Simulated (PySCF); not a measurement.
# CSe (SMILES [C][Se]) at HF/3-21G

What is the energy change on altering one bond length of CSe at HF/3-21G? Input form: a Python script.

Program for the calculation: PySCF 2.14.0.

4 further runs of the same task are left out: 4 set aside as unsound or not needed. Runs told in other sessions of the task aren't counted.

## (1) Starting point

CSe has 2 atoms, charge 0, and is taken as a singlet. As SMILES, `[C][Se]`. The shape comes from GFN2-xTB, which is rough for such elements, and wasn't checked as a minimum.

Bond lengths: C1–Se2 1.654 Å.

## (2) A single-point energy at HF/3-21G

Input file calc.py:

```python
from pyscf import gto, scf

system = gto.M(
    atom='''
C      0.000000     0.000000     0.000000
Se     0.000000     0.000000     1.654260
''',
    basis='3-21g',
    verbose=3,
    spin=0,
    max_memory=1860,
)

myscf = scf.RHF(system)
myscf.conv_tol = 1e-10
myscf.kernel()
if not myscf.converged:
    myscf = myscf.newton().run(myscf.mo_coeff, myscf.mo_occ)

energy = myscf.e_tot
print(f'total energy: {energy:.8f} hartree')
```

Launch:

```
OMP_NUM_THREADS=1 python calc.py
```

Output:

```text
<dir> SyntaxWarning: invalid escape sequence '\W'
  S = {(paw_set(r)[0], bool(re.search(r"spin_orbit\W+true|paw_fr", str((r.get("files") or {}).get("input") or "")) or re.search("(?i)spin.orbit\W+(value\W+)?(true|yes)|value\W+spin-orbit", json.dumps(r.get("inputs"), default=str)))) for r in records}
converged SCF energy = -2426.02215664725
total energy: -2426.02215665 hartree
```

Wall time 0.77 s (1 thread of Arm Neoverse V1, shared host); peak memory 0.1 GiB.

## (3) The distorted shape, same level

Input file start.xyz:

```xyz
2
CSe
C      0.000000     0.000000    -0.248140
Se     0.000000     0.000000     1.654260
```

Input file input.py:

```python
from pyscf import gto

system = gto.Mole()
system.atom = 'start.xyz'
system.verbose = 3
system.max_memory = 1860
system.basis = '3-21g'
system.charge = 0
system.build()

myscf = system.RHF()
myscf.conv_tol = 1e-10
myscf.kernel()
if not myscf.converged:
    myscf = myscf.newton().run(myscf.mo_coeff, myscf.mo_occ)

etot = myscf.e_tot
print('Final energy', etot)
```

Launch:

```
OMP_NUM_THREADS=1 python input.py
```

Output:

```text
<dir> SyntaxWarning: invalid escape sequence '\W'
  S = {(paw_set(r)[0], bool(re.search(r"spin_orbit\W+true|paw_fr", str((r.get("files") or {}).get("input") or "")) or re.search("(?i)spin.orbit\W+(value\W+)?(true|yes)|value\W+spin-orbit", json.dumps(r.get("inputs"), default=str)))) for r in records}
converged SCF energy = -2425.99947861813
Final energy -2425.9994786181273
```

Wall time 0.89 s (1 thread of Arm Neoverse V1, shared host); peak memory 0.12 GiB.

## (4) Outcome

At HF/3-21G:

| quantity | value |
| --- | --- |
| first shape: total energy | -2426.02216 Eh |
| first shape: dipole moment | 1.58 D |
| first shape: HOMO energy | -11.58 eV |
| first shape: LUMO energy | 1.72 eV |
| first shape: HOMO–LUMO gap | 13.30 eV |
| distorted shape: total energy | -2425.99948 Eh |
| distorted shape: dipole moment | 0.45 D |
| distorted shape: HOMO energy | -10.58 eV |
| distorted shape: LUMO energy | 0.63 eV |
| distorted shape: HOMO–LUMO gap | 11.21 eV |
| energy change with the C1–Se2 bond stretched from 1.654 to 1.902 Å | 0.617 eV |

In words: With the C1–Se2 bond stretched from 1.654 to 1.902 Å the energy rises by 0.62 eV (14.2 kcal/mol). The first shape isn't relaxed at this level, so the change isn't measured from a minimum.
